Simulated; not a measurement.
# C started on an Al site in spinel ZnAl2O4, 56 atoms, charge +1

Aim: let the atoms about the defect relax, then read the frontier levels by PBEsol, HSE06 and r²SCAN.

All numbers are computed with an electronic-structure code (PAW, plane waves).

**1. The starting cell**

56 atoms (8 Zn, 15 Al, 32 O, 1 C); a = 8.091 Å, b = 8.091 Å, c = 8.091 Å, α = 90.00°, β = 90.00°, γ = 90.00°. All atoms were shaken off their sites by about 0.02 Å along each axis. Defect site 1: (0.500, 0.500, 0.500).

Plan of the steps: (2) PBEsol relaxation at the single k point (¼, ¼, ¼), on 7 threads of Arm Neoverse-V2; (3) HSE06 single point at the single k point (¼, ¼, ¼), on 7 threads of Arm Neoverse-V2; (4) r²SCAN single point at the single k point (¼, ¼, ¼), on 7 threads of Arm Neoverse-V2.

**2. Relaxation of the positions (PBEsol)**

in.yaml

```yaml
crystal:
  lattice:
    - [8.090807, 0.000000, 0.000000]
    - [0.000000, 8.090807, 0.000000]
    - [0.000000, 0.000000, 8.090807]
  atoms:
    - { symbol: Zn, position: [0.873449, 0.375581, 0.379351] }
    - { symbol: Zn, position: [0.373821, 0.876417, 0.372652] }
    - { symbol: Zn, position: [0.374907, 0.373389, 0.874575] }
    - { symbol: Zn, position: [0.124072, 0.128763, 0.127100] }
    - { symbol: Zn, position: [0.873678, 0.874505, 0.876649] }
    - { symbol: Zn, position: [0.629030, 0.622865, 0.125465] }
    - { symbol: Zn, position: [0.622338, 0.122051, 0.623510] }
    - { symbol: Zn, position: [0.126515, 0.622732, 0.628328] }
    - { symbol: Al, position: [0.500988, 0.000311, 0.998668] }
    - { symbol: Al, position: [0.745381, 0.254461, 0.000197] }
    - { symbol: Al, position: [0.754336, 0.997457, 0.248887] }
    - { symbol: Al, position: [0.998868, 0.498801, 0.998132] }
    - { symbol: Al, position: [0.247797, 0.751353, 0.000831] }
    - { symbol: Al, position: [0.004183, 0.000600, 0.502801] }
    - { symbol: Al, position: [0.250161, 0.249981, 0.502686] }
    - { symbol: Al, position: [0.248975, 0.498265, 0.248154] }
    - { symbol: Al, position: [0.501778, 0.247859, 0.248874] }
    - { symbol: Al, position: [0.747400, 0.747049, 0.501044] }
    - { symbol: Al, position: [0.254896, 0.997761, 0.748894] }
    - { symbol: Al, position: [0.750152, 0.500502, 0.752407] }
    - { symbol: Al, position: [0.002770, 0.750843, 0.248059] }
    - { symbol: Al, position: [0.000611, 0.246012, 0.751002] }
    - { symbol: Al, position: [0.497891, 0.751279, 0.749659] }
    - { symbol: O, position: [0.513739, 0.013408, 0.231915] }
    - { symbol: O, position: [0.736536, 0.236654, 0.235606] }
    - { symbol: O, position: [0.513060, 0.231902, 0.016729] }
    - { symbol: O, position: [0.732945, 0.013102, 0.015242] }
    - { symbol: O, position: [0.014979, 0.515023, 0.239430] }
    - { symbol: O, position: [0.233251, 0.740259, 0.236757] }
    - { symbol: O, position: [0.012076, 0.739174, 0.013049] }
    - { symbol: O, position: [0.236989, 0.512855, 0.009075] }
    - { symbol: O, position: [0.010839, 0.014127, 0.732022] }
    - { symbol: O, position: [0.239633, 0.236340, 0.738758] }
    - { symbol: O, position: [0.014035, 0.236781, 0.516894] }
    - { symbol: O, position: [0.235923, 0.014204, 0.520330] }
    - { symbol: O, position: [0.263205, 0.266820, 0.261095] }
    - { symbol: O, position: [0.486749, 0.487319, 0.263716] }
    - { symbol: O, position: [0.479269, 0.263991, 0.483325] }
    - { symbol: O, position: [0.263019, 0.486666, 0.486648] }
    - { symbol: O, position: [0.514403, 0.514132, 0.736773] }
    - { symbol: O, position: [0.735923, 0.737617, 0.739364] }
    - { symbol: O, position: [0.512028, 0.736082, 0.517508] }
    - { symbol: O, position: [0.735987, 0.512829, 0.514207] }
    - { symbol: O, position: [0.766047, 0.761619, 0.261966] }
    - { symbol: O, position: [0.987119, 0.992480, 0.263403] }
    - { symbol: O, position: [0.984562, 0.764515, 0.488675] }
    - { symbol: O, position: [0.760918, 0.991085, 0.487477] }
    - { symbol: O, position: [0.766843, 0.264516, 0.764939] }
    - { symbol: O, position: [0.987818, 0.490751, 0.766129] }
    - { symbol: O, position: [0.987645, 0.266828, 0.985262] }
    - { symbol: O, position: [0.757132, 0.481714, 0.984645] }
    - { symbol: O, position: [0.264019, 0.766711, 0.764726] }
    - { symbol: O, position: [0.485776, 0.987470, 0.764679] }
    - { symbol: O, position: [0.486234, 0.768929, 0.982080] }
    - { symbol: O, position: [0.264242, 0.988933, 0.979712] }
    - { symbol: C, position: [0.503486, 0.497993, 0.500700] }
  symmetry: { detect: false }
kpoints:
  mp_grid: { grid: [1, 1, 1], shift: [0.25, 0.25, 0.25] }
hamiltonian:
  xc: pbesol
total_charge: 1
scf:
  occupations: { method: fermi_dirac, width: 0.01 }
relax:
  f_tol: 0.03
  max_steps: 80
  escape_saddle: false
  adjacent_minimum: "off"
output:
  forces: true
  eigenvalues: true
  populations: true
  charged_corrections: { epsilon: 8.5 }
```

Launch:

```console
$ dft run in.yaml --threads 7 --pin off --max-ram 13300MiB --runs-dir r --events-out ev --progress --plain
```

Only the run's report was kept, not its log:

```csv
item,value
plane waves,10395
k points,1
bands,224
electrons,336
SCF iterations of the last step,4
free energy (eV),-52378.8564
E at zero smearing (eV),-52378.8564
Fermi energy (eV),9.457
largest force (eV/Å),0.031 on atom 43
monopole term (eV),0.297
```

Wall time 55 s (7 threads of Arm Neoverse-V2, shared host); peak memory 1.2 GiB.

Recorded steps of the relaxation:

```csv
accepted step,energy change (eV),largest force component (eV/Å),SCF cycles
1,0.000,2.282,8
2,-1.218,1.480,6
3,-1.800,1.596,7
4,-2.377,1.917,7
5,-2.974,1.412,7
6,-3.551,2.511,7
7,-4.312,2.372,7
8,-4.781,0.879,7
9,-4.955,0.269,9
10,-4.968,0.203,5
11,-4.971,0.115,6
12,-4.973,0.025,5
13,-4.973,0.025,4
```

Largest shifts, less the median shift:

```csv
atom,shift (Å),dx,dy,dz
C56,0.990,0.625,-0.530,-0.555
O38,0.397,0.327,0.225,-0.006
O37,0.348,0.266,-0.036,0.223
O43,0.286,-0.191,-0.141,-0.158
Zn1,0.277,0.150,-0.148,-0.180
O42,0.205,0.072,0.192,0.007
O39,0.201,-0.193,-0.040,-0.042
O40,0.194,0.053,0.036,0.183
```

The shell about the placed atom C56 (Å):

```csv
atom,before (Å),after (Å),own shift (Å)
O43,1.888,1.284,0.294
O38,1.909,1.306,0.385
O37,1.924,1.307,0.338
Al17,2.872,2.383,0.186
O25,3.553,2.589,0.055
Zn1,3.302,2.661,0.264
O42,1.932,2.781,0.203
O40,1.917,2.781,0.195
```

Top filled level 7.813 eV, lowest empty level 11.102 eV: 3.29 eV apart at the single k point (¼, ¼, ¼).

**3. HSE06 on the final geometry**

in.yaml

```yaml
crystal:
  lattice:
    - [8.090807, 0.000000, 0.000000]
    - [0.000000, 8.090807, 0.000000]
    - [0.000000, 0.000000, 8.090807]
  atoms:
    - { symbol: Zn, position: [0.889932, 0.357751, 0.357569] }
    - { symbol: Zn, position: [0.371609, 0.872559, 0.381061] }
    - { symbol: Zn, position: [0.371552, 0.381243, 0.872280] }
    - { symbol: Zn, position: [0.127049, 0.124950, 0.124738] }
    - { symbol: Zn, position: [0.876006, 0.872151, 0.872066] }
    - { symbol: Zn, position: [0.632772, 0.639803, 0.116930] }
    - { symbol: Zn, position: [0.632819, 0.117088, 0.639625] }
    - { symbol: Zn, position: [0.121508, 0.626578, 0.626457] }
    - { symbol: Al, position: [0.498998, 0.996375, 0.996179] }
    - { symbol: Al, position: [0.749593, 0.248208, 0.000615] }
    - { symbol: Al, position: [0.749588, 0.000819, 0.248011] }
    - { symbol: Al, position: [0.999840, 0.501906, 0.000648] }
    - { symbol: Al, position: [0.248880, 0.750696, 0.002079] }
    - { symbol: Al, position: [0.999771, 0.000792, 0.501750] }
    - { symbol: Al, position: [0.233790, 0.262168, 0.504548] }
    - { symbol: Al, position: [0.233805, 0.504711, 0.262047] }
    - { symbol: Al, position: [0.491827, 0.233925, 0.233568] }
    - { symbol: Al, position: [0.739411, 0.767249, 0.501264] }
    - { symbol: Al, position: [0.248851, 0.002264, 0.750545] }
    - { symbol: Al, position: [0.739398, 0.501384, 0.767151] }
    - { symbol: Al, position: [0.997182, 0.754621, 0.252025] }
    - { symbol: Al, position: [0.997165, 0.252183, 0.754468] }
    - { symbol: Al, position: [0.492621, 0.741111, 0.740919] }
    - { symbol: O, position: [0.511528, 0.010971, 0.235426] }
    - { symbol: O, position: [0.730775, 0.233777, 0.233558] }
    - { symbol: O, position: [0.511537, 0.235581, 0.010629] }
    - { symbol: O, position: [0.735391, 0.012275, 0.012071] }
    - { symbol: O, position: [0.004699, 0.517727, 0.235628] }
    - { symbol: O, position: [0.233760, 0.736094, 0.240091] }
    - { symbol: O, position: [0.012790, 0.737261, 0.016257] }
    - { symbol: O, position: [0.236996, 0.513491, 0.025319] }
    - { symbol: O, position: [0.012751, 0.016393, 0.737131] }
    - { symbol: O, position: [0.233652, 0.240281, 0.735934] }
    - { symbol: O, position: [0.004640, 0.235771, 0.517524] }
    - { symbol: O, position: [0.236898, 0.025452, 0.513335] }
    - { symbol: O, position: [0.270614, 0.267846, 0.267695] }
    - { symbol: O, position: [0.517475, 0.483228, 0.291761] }
    - { symbol: O, position: [0.517643, 0.292213, 0.483068] }
    - { symbol: O, position: [0.237083, 0.482116, 0.481982] }
    - { symbol: O, position: [0.518832, 0.519050, 0.759890] }
    - { symbol: O, position: [0.740860, 0.730364, 0.730251] }
    - { symbol: O, position: [0.518842, 0.760208, 0.518860] }
    - { symbol: O, position: [0.710258, 0.495777, 0.495146] }
    - { symbol: O, position: [0.762205, 0.768818, 0.266471] }
    - { symbol: O, position: [0.986064, 0.990201, 0.264670] }
    - { symbol: O, position: [0.978631, 0.766250, 0.486883] }
    - { symbol: O, position: [0.764386, 0.997300, 0.484558] }
    - { symbol: O, position: [0.762200, 0.266733, 0.768552] }
    - { symbol: O, position: [0.978622, 0.487094, 0.766112] }
    - { symbol: O, position: [0.986041, 0.264883, 0.990065] }
    - { symbol: O, position: [0.764369, 0.484730, 0.997187] }
    - { symbol: O, position: [0.259349, 0.765687, 0.765514] }
    - { symbol: O, position: [0.483072, 0.988125, 0.765049] }
    - { symbol: O, position: [0.483084, 0.765246, 0.987963] }
    - { symbol: O, position: [0.262814, 0.987233, 0.987073] }
    - { symbol: C, position: [0.578599, 0.432955, 0.432566] }
  symmetry: { detect: false }
kpoints:
  mp_grid: { grid: [1, 1, 1], shift: [0.25, 0.25, 0.25] }
hamiltonian:
  xc: hse06
total_charge: 1
scf:
  occupations: { method: fermi_dirac, width: 0.01 }
output:
  forces: true
  eigenvalues: true
  populations: true
  charged_corrections: { epsilon: 8.5 }
  eigenstates: { kpoints: [[0.25, 0.25, 0.25]], e_range: [-6.0, 6.0], localisation: true }
```

Launch:

```console
$ dft run in.yaml --threads 7 --pin off --max-ram 13300MiB --runs-dir r --events-out ev --progress --plain
```

Only the run's report was kept, not its log:

```csv
item,value
plane waves,10395
k points,1
bands,224
electrons,336
SCF iterations,17
outer exchange loops,2
free energy (eV),-53094.9117
E at zero smearing (eV),-53094.9117
Fermi energy (eV),9.227
largest force (eV/Å),0.768 on atom 43
monopole term (eV),0.297
```

Run time: 96 s. Hardware: 7 threads of Arm Neoverse-V2, shared host; peak memory 2.6 GiB.

Top filled level 6.624 eV, lowest empty level 11.830 eV: 5.21 eV apart at the single k point (¼, ¼, ¼).

The states next to the gap (eigenstates.tsv), from the top filled level:

```csv
level (eV),spin,filling,atoms sharing it,main element,its share,largest atom
-0.58,both,2.00,13.9,O,0.84,O39 (0.23)
-0.38,both,2.00,7.5,O,0.89,O40 (0.21)
0.00,both,2.00,4.1,O,0.89,O42 (0.35)
5.21,both,0.00,3.6,C,0.48,C56 (0.48)
```

On these atoms HSE06 leaves forces up to 0.77 eV/Å (on O43), as they were relaxed at another level of theory (and may have been on other k points).

**4. r²SCAN on the same atoms**

Edit in.yaml of step 3 so:

```diff
@@ -66,3 +66,3 @@
 hamiltonian:
-  xc: hse06
+  xc: r2scan
 total_charge: 1
```

Launch:

```console
$ dft run in.yaml --threads 7 --pin off --max-ram 13300MiB --runs-dir r --events-out ev --progress --plain
```

Only the run's report was kept, not its log:

```csv
item,value
plane waves,13397
k points,1
bands,224
electrons,336
SCF iterations,10
free energy (eV),-53236.8079
E at zero smearing (eV),-53236.8079
Fermi energy (eV),9.494
largest force (eV/Å),0.277 on atom 43
monopole term (eV),0.297
```

It took 18 s on 7 threads of Arm Neoverse-V2, shared host; peak memory 2 GiB.

At the single k point (¼, ¼, ¼) the filled levels end at 7.573 eV and the empty ones begin at 11.414 eV, a spacing of 3.84 eV.

Frontier states and how far they spread:

```csv
level (eV),spin,filling,atoms sharing it,main element,its share,largest atom
-0.56,both,2.00,11.2,O,0.78,O39 (0.26)
-0.38,both,2.00,7.9,O,0.85,O40 (0.21)
0.00,both,2.00,4.4,O,0.86,O42 (0.33)
3.84,both,0.00,3.6,C,0.48,C56 (0.48)
```

On these atoms r²SCAN leaves forces up to 0.28 eV/Å (on O43), as they were relaxed at another level of theory (and may have been on other k points).

**5. Outcome**

| level | time | top filled to lowest empty (eV) |
| --- | --- | --- |
| PBEsol, relaxation | 55 s (7 CPU threads) | 3.29 |
| HSE06 | 96 s (7 CPU threads) | 5.21 |
| r²SCAN | 18 s (7 CPU threads) | 3.84 |

| quantity | value |
| --- | --- |
| relaxation | 13 recorded steps, 4.97 eV gained |
| largest shift | 0.99 Å (C56) |

**Reading.** Relaxation gains 4.97 eV, with shifts up to 0.99 Å (C56). At the same k points, PBEsol gives a spacing 1.92 eV smaller and r²SCAN gives a spacing 1.36 eV smaller than the 5.21 eV of HSE06. In a defect cell this spacing can involve defect levels, so it need not be the gap. The price of HSE06 is about 5.4 times the time of r²SCAN here.
